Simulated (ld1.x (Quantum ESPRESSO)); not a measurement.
# Pseudopotential generation for cerium: PAW, PBE, part 2 of 2

Aim: build the potential from the settings below, then test how well it stands in for the atom: other configurations, scattering, ghost states and the plane-wave cutoff that it needs.

ld1.x (Quantum ESPRESSO) 7.5; PBE, scalar-relativistic. Step numbers count through all parts.

## 3. Configuration tests

Contents of Ce.test.in:

```
 &input
   title='Ce', zed=58., rel=1, dft='PBE', iswitch=2,
   config='[Xe] 4f1 5d1 6s2 6p0'
 /
 &test
   file_pseudo='Ce.UPF', nconf=8,
   configts(1)='4d10 4f1 5s2 5p6 5d1 6s2 6p0',
   configts(2)='4d10 4f1 5s2 5p6 5d1 6s1 6p0',
   configts(3)='4d10 4f1 5s2 5p6 5d1 6s0 6p0',
   configts(4)='4d10 4f1 5s2 5p6 5d0 6s0 6p0',
   configts(5)='4d10 4f2 5s2 5p6 5d1 6s0 6p0',
   configts(6)='4d10 4f1 5s2 5p6 5d0 6s2 6p0',
   configts(7)='4d9 4f1 5s2 5p6 5d1 6s2 6p0',
   configts(8)='4d10 4f1 5s2 5p6 5d1 6s1.5 6p0'
 /
```

Run with:

```
ld1.x < Ce.test.in > Ce.test.out
```

Ce.test.out, the pseudopotential blocks:

```text
     ---------------------- Testing the pseudopotential ----------------------

     Ce
     scalar relativistic calculation

     atomic number is 58.00   valence charge is 22.00
     dft =SLA  PW   PBX  PBC   lsd =0 sic =0 latt =0  beta=0.20 tr2=1.0E-14
     mesh =1255 r(mesh) = 100.94310 xmin = -7.00 dx = 0.01250

     n l     nl             e AE (Ry)        e PS (Ry)    De AE-PS (Ry)
     3 2     4D   1(10.00)       -8.12049       -8.11907       -0.00143
     4 3     4F   1( 1.00)       -0.39554       -0.39435       -0.00120
     1 0     5S   1( 2.00)       -2.98328       -2.98330        0.00002
     2 1     5P   1( 6.00)       -1.70700       -1.70689       -0.00011
     4 2     5D   1( 1.00)       -0.22482       -0.22468       -0.00014
     2 0     6S   1( 2.00)       -0.27522       -0.27525        0.00003
     3 1     6P   1( 0.00)       -0.09909       -0.09909        0.00000

     eps = 3.6E-15  iter = 19

     Etot =  -17720.920199 Ry,   -8860.460100 Ha, -241105.402089 eV
     Etotps =  -788.752386 Ry,    -394.376193 Ha,  -10731.522920 eV

     Ekin =     646.844780 Ry,     323.422390 Ha,    8800.771570 eV
     Encl =   -1346.139284 Ry,    -673.069642 Ha,  -18315.157993 eV
     Ehrt =     328.941356 Ry,     164.470678 Ha,    4475.475150 eV
     Ecxc =    -418.399239 Ry,    -209.199619 Ha,   -5692.611647 eV
     (Ecc =     -13.222198 Ry,      -6.611099 Ha,    -179.897163 eV)

     ---------------------- End of pseudopotential test ----------------------

     ---------------------- Testing the pseudopotential ----------------------

     Ce
     scalar relativistic calculation

     atomic number is 58.00   valence charge is 22.00
     dft =SLA  PW   PBX  PBC   lsd =0 sic =0 latt =0  beta=0.20 tr2=1.0E-14
     mesh =1255 r(mesh) = 100.94310 xmin = -7.00 dx = 0.01250

     n l     nl             e AE (Ry)        e PS (Ry)    De AE-PS (Ry)
     3 2     4D   1(10.00)       -8.55574       -8.53206       -0.02368  !
     4 3     4F   1( 1.00)       -0.82941       -0.81264       -0.01677  !
     1 0     5S   1( 2.00)       -3.41721       -3.41607       -0.00114
     2 1     5P   1( 6.00)       -2.13984       -2.13875       -0.00109
     4 2     5D   1( 1.00)       -0.62936       -0.62884       -0.00052
     2 0     6S   1( 1.00)       -0.62399       -0.62440        0.00040
     3 1     6P   1( 0.00)       -0.40113       -0.40105       -0.00009

     eps = 1.1E-15  iter = 32

     Etot =  -17720.474066 Ry,   -8860.237033 Ha, -241099.332135 eV
     Etotps =  -788.305952 Ry,    -394.152976 Ha,  -10725.448864 eV
     dEtot_ae =       0.446133 Ry
     dEtot_ps =       0.446435 Ry,   Delta E=      -0.000301 Ry

     Ekin =     648.533210 Ry,     324.266605 Ha,    8823.743831 eV
     Encl =   -1338.583371 Ry,    -669.291686 Ha,  -18212.354568 eV
     Ehrt =     319.918463 Ry,     159.959232 Ha,    4352.712433 eV
     Ecxc =    -418.174253 Ry,    -209.087127 Ha,   -5689.550560 eV
     (Ecc =     -13.222198 Ry,      -6.611099 Ha,    -179.897163 eV)

     ---------------------- End of pseudopotential test ----------------------

     ---------------------- Testing the pseudopotential ----------------------

     Ce
     scalar relativistic calculation

     atomic number is 58.00   valence charge is 22.00
     dft =SLA  PW   PBX  PBC   lsd =0 sic =0 latt =0  beta=0.20 tr2=1.0E-14
     mesh =1255 r(mesh) = 100.94310 xmin = -7.00 dx = 0.01250

     n l     nl             e AE (Ry)        e PS (Ry)    De AE-PS (Ry)
     3 2     4D   1(10.00)       -9.06579       -9.02962       -0.03618  !
     4 3     4F   1( 1.00)       -1.33614       -1.31332       -0.02282  !
     1 0     5S   1( 2.00)       -3.92280       -3.91813       -0.00467
     2 1     5P   1( 6.00)       -2.64115       -2.63945       -0.00170
     4 2     5D   1( 1.00)       -1.09179       -1.09212        0.00033
     2 0     6S   1( 0.00)       -1.01157       -1.01147       -0.00010
     3 1     6P   1( 0.00)       -0.74086       -0.73988       -0.00098

     eps = 1.8E-16  iter = 36

     Etot =  -17719.659619 Ry,   -8859.829810 Ha, -241088.251027 eV
     Etotps =  -787.491083 Ry,    -393.745542 Ha,  -10714.362019 eV
     dEtot_ae =       1.260580 Ry
     dEtot_ps =       1.261303 Ry,   Delta E=      -0.000723 Ry

     Ekin =     649.514792 Ry,     324.757396 Ha,    8837.098938 eV
     Encl =   -1328.773005 Ry,    -664.386502 Ha,  -18078.877730 eV
     Ehrt =     309.688446 Ry,     154.844223 Ha,    4213.525963 eV
     Ecxc =    -417.921317 Ry,    -208.960659 Ha,   -5686.109190 eV
     (Ecc =     -13.222198 Ry,      -6.611099 Ha,    -179.897163 eV)

     ---------------------- End of pseudopotential test ----------------------

     ---------------------- Testing the pseudopotential ----------------------

     Ce
     scalar relativistic calculation

     atomic number is 58.00   valence charge is 22.00
     dft =SLA  PW   PBX  PBC   lsd =0 sic =0 latt =0  beta=0.20 tr2=1.0E-14
     mesh =1255 r(mesh) = 100.94310 xmin = -7.00 dx = 0.01250

     n l     nl             e AE (Ry)        e PS (Ry)    De AE-PS (Ry)
     3 2     4D   1(10.00)       -9.84795       -9.85408        0.00614  !
     4 3     4F   1( 1.00)       -2.10539       -2.10922        0.00383
     1 0     5S   1( 2.00)       -4.67952       -4.68050        0.00097
     2 1     5P   1( 6.00)       -3.37517       -3.37585        0.00068
     4 2     5D   1( 0.00)       -1.73911       -1.73952        0.00042
     2 0     6S   1( 0.00)       -1.51986       -1.51979       -0.00007
     3 1     6P   1( 0.00)       -1.18253       -1.18182       -0.00071

     eps = 8.4E-15  iter = 31

     Etot =  -17718.250004 Ry,   -8859.125002 Ha, -241069.072228 eV
     Etotps =  -786.081808 Ry,    -393.040904 Ha,  -10695.187849 eV
     dEtot_ae =       2.670196 Ry
     dEtot_ps =       2.670578 Ry,   Delta E=      -0.000383 Ry

     Ekin =     643.250559 Ry,     321.625279 Ha,    8751.869701 eV
     Encl =   -1306.387792 Ry,    -653.193896 Ha,  -17774.311394 eV
     Ehrt =     294.207398 Ry,     147.103699 Ha,    4002.895575 eV
     Ecxc =    -417.151973 Ry,    -208.575987 Ha,   -5675.641732 eV
     (Ecc =     -13.222198 Ry,      -6.611099 Ha,    -179.897163 eV)

     ---------------------- End of pseudopotential test ----------------------

     ---------------------- Testing the pseudopotential ----------------------

     Ce
     scalar relativistic calculation

     atomic number is 58.00   valence charge is 22.00
     dft =SLA  PW   PBX  PBC   lsd =0 sic =0 latt =0  beta=0.20 tr2=1.0E-14
     mesh =1255 r(mesh) = 100.94310 xmin = -7.00 dx = 0.01250

     n l     nl             e AE (Ry)        e PS (Ry)    De AE-PS (Ry)
     3 2     4D   1(10.00)       -7.94557       -7.78619       -0.15938  !
     4 3     4F   1( 2.00)       -0.33650       -0.26784       -0.06866  !
     1 0     5S   1( 2.00)       -3.04833       -3.02018       -0.02814  !
     2 1     5P   1( 6.00)       -1.82651       -1.83193        0.00542  !
     4 2     5D   1( 1.00)       -0.45360       -0.47733        0.02372  !
     2 0     6S   1( 0.00)       -0.52518       -0.52473       -0.00045
     3 1     6P   1( 0.00)       -0.33358       -0.33506        0.00148

     eps = 2.5E-15  iter = 27

     Etot =  -17720.470399 Ry,   -8860.235200 Ha, -241099.282245 eV
     Etotps =  -788.236933 Ry,    -394.118466 Ha,  -10724.509815 eV
     dEtot_ae =       0.449800 Ry
     dEtot_ps =       0.515454 Ry,   Delta E=      -0.065653 Ry

     Ekin =     671.786125 Ry,     335.893063 Ha,    9140.115862 eV
     Encl =   -1371.549152 Ry,    -685.774576 Ha,  -18660.876859 eV
     Ehrt =     331.135632 Ry,     165.567816 Ha,    4505.329789 eV
     Ecxc =    -419.609538 Ry,    -209.804769 Ha,   -5709.078607 eV
     (Ecc =     -13.222198 Ry,      -6.611099 Ha,    -179.897163 eV)

     ---------------------- End of pseudopotential test ----------------------

     ---------------------- Testing the pseudopotential ----------------------

     Ce
     scalar relativistic calculation

     atomic number is 58.00   valence charge is 22.00
     dft =SLA  PW   PBX  PBC   lsd =0 sic =0 latt =0  beta=0.20 tr2=1.0E-14
     mesh =1255 r(mesh) = 100.94310 xmin = -7.00 dx = 0.01250

     n l     nl             e AE (Ry)        e PS (Ry)    De AE-PS (Ry)
     3 2     4D   1(10.00)       -8.72828       -8.82453        0.09625  !
     4 3     4F   1( 1.00)       -0.99643       -1.07360        0.07718  !
     1 0     5S   1( 2.00)       -3.57996       -3.57895       -0.00100
     2 1     5P   1( 6.00)       -2.28945       -2.29821        0.00876  !
     4 2     5D   1( 0.00)       -0.73586       -0.74439        0.00853  !
     2 0     6S   1( 2.00)       -0.69159       -0.68985       -0.00174
     3 1     6P   1( 0.00)       -0.45043       -0.45089        0.00045

     eps = 4.4E-15  iter = 35

     Etot =  -17720.449459 Ry,   -8860.224730 Ha, -241098.997344 eV
     Etotps =  -788.278877 Ry,    -394.139438 Ha,  -10725.080490 eV
     dEtot_ae =       0.470740 Ry
     dEtot_ps =       0.473510 Ry,   Delta E=      -0.002770 Ry

     Ekin =     639.334257 Ry,     319.667129 Ha,    8698.585706 eV
     Encl =   -1325.164476 Ry,    -662.582238 Ha,  -18029.781191 eV
     Ehrt =     315.244313 Ry,     157.622157 Ha,    4289.117382 eV
     Ecxc =    -417.692971 Ry,    -208.846486 Ha,   -5683.002387 eV
     (Ecc =     -13.222198 Ry,      -6.611099 Ha,    -179.897163 eV)

     ---------------------- End of pseudopotential test ----------------------
```

2 tests gave no usable energy difference (4d9 4f1 5s2 5p6 5d1 6s2 6p0; 4d10 4f1 5s2 5p6 5d1 6s1.5 6p0); the test run stopped with "negative rho".

Excitation and ionisation energies from 4d10 4f1 5s2 5p6 5d1 6s2 6p0, with the error of the potential.

```csv
valence configuration,charge,ΔE all-electron (eV),error AE − PS (meV)
4d10 4f1 5s2 5p6 5d1 6s1 6p0,+1,6.070,-4.1
4d10 4f1 5s2 5p6 5d1 6s0 6p0,+2,17.151,-9.8
4d10 4f1 5s2 5p6 5d0 6s0 6p0,+3,36.330,-5.2
4d10 4f2 5s2 5p6 5d1 6s0 6p0,+1,6.120,-893
4d10 4f1 5s2 5p6 5d0 6s2 6p0,+1,6.405,-38
```

## 4. Scattering by logarithmic derivatives

Taken from the files of the generation run. The phase is arctan(r·u′/u) with u = r·R, unwrapped, with energies in Ry. A pole is an energy at which the radial function vanishes at the test radius. The pseudo phase is shifted by a multiple of π to meet the all-electron one at the reference energy. Levels narrower than the energy grid can be missing from the poles. Left out: s, p, d, where the overlap operator is not positive , so their phases aren't trusted. The last column is the largest difference on the grid between −1 and +1 Ry.

| channel | radius (bohr) | reference (Ry) | poles AE | poles PS | window around the reference with phases within 0.05 rad (Ry) | largest difference near zero (rad) |
| --- | --- | --- | --- | --- | --- | --- |
| f | 2.64 | -0.40 | -0.29, 4.33 | -0.29, 4.33 | the whole range | 0.011 |

Phases (rad) along the scan:

```csv
E (Ry),f AE,f PS
-10.00,1.454,1.454
-9.52,1.451,1.451
-9.04,1.448,1.448
-8.56,1.445,1.445
-8.08,1.442,1.442
-7.60,1.438,1.438
-7.12,1.434,1.434
-6.64,1.429,1.429
-6.16,1.424,1.424
-5.68,1.419,1.418
-5.20,1.412,1.412
-4.72,1.405,1.405
-4.24,1.397,1.397
-3.76,1.387,1.387
-3.28,1.375,1.375
-2.80,1.361,1.361
-2.32,1.343,1.343
-1.84,1.318,1.318
-1.36,1.279,1.279
-0.88,1.191,1.191
-0.40,-1.116,-1.104
0.08,-1.824,-1.824
0.56,-1.955,-1.955
1.04,-2.138,-2.140
1.52,-2.575,-2.579
2.00,-3.589,-3.592
2.48,-4.242,-4.242
2.96,-4.480,-4.480
3.44,-4.596,-4.596
3.92,-4.667,-4.667
4.40,-4.719,-4.719
4.88,-4.764,-4.765
```

## 5. Cutoff and ghost test in a Bessel basis

A separate test, outside the generator: the pseudo-atom's Hamiltonian at the reference potential is diagonalised in spherical Bessel functions j_l(qr) that vanish at 20 bohr, with q² up to the cutoff.

No cutoffs are read. The overlap operator is not positive in s, p, d (lowest eigenvalue -0.428), so the test is not defined there. The ghost test is not conclusive.

## 6. Results

What follows sums up all 2 parts.

```
                                                quantity                                                          value
                                                 cutoffs                                                 not determined
                                            bound ghosts                                                 not determined
                       largest miss of a reference level                                                    19 meV (4d)
                            largest test error (AE − PS)  -893 meV, for 4d10 4f2 5s2 5p6 5d1 6s0 6p0 (2 tests unsolved)
largest phase difference near zero energy, channels read                                                      0.011 rad
         lowest eigenvalue of the overlap (Bessel basis)                                                     -0.428 (d)
```

In words: The overlap operator is not positive definite in s, p, d, so a plane-wave run would break down once the basis is large enough. The worst unpolarised test, 4d10 4f2 5s2 5p6 5d1 6s0 6p0, is off by 893 meV on 6.1 eV; by total energies transferability rates as poor. The test run broke off, so later configurations gave nothing; the verdict rests on few tests. No cutoffs are read. Ghosts could not be judged. Near zero energy the phases of the channels with partial waves that could be evaluated agree within 0.011 rad.

Timing: the run behind this took 3.1 s on one thread of Arm Neoverse V1. The machine was shared with other jobs.
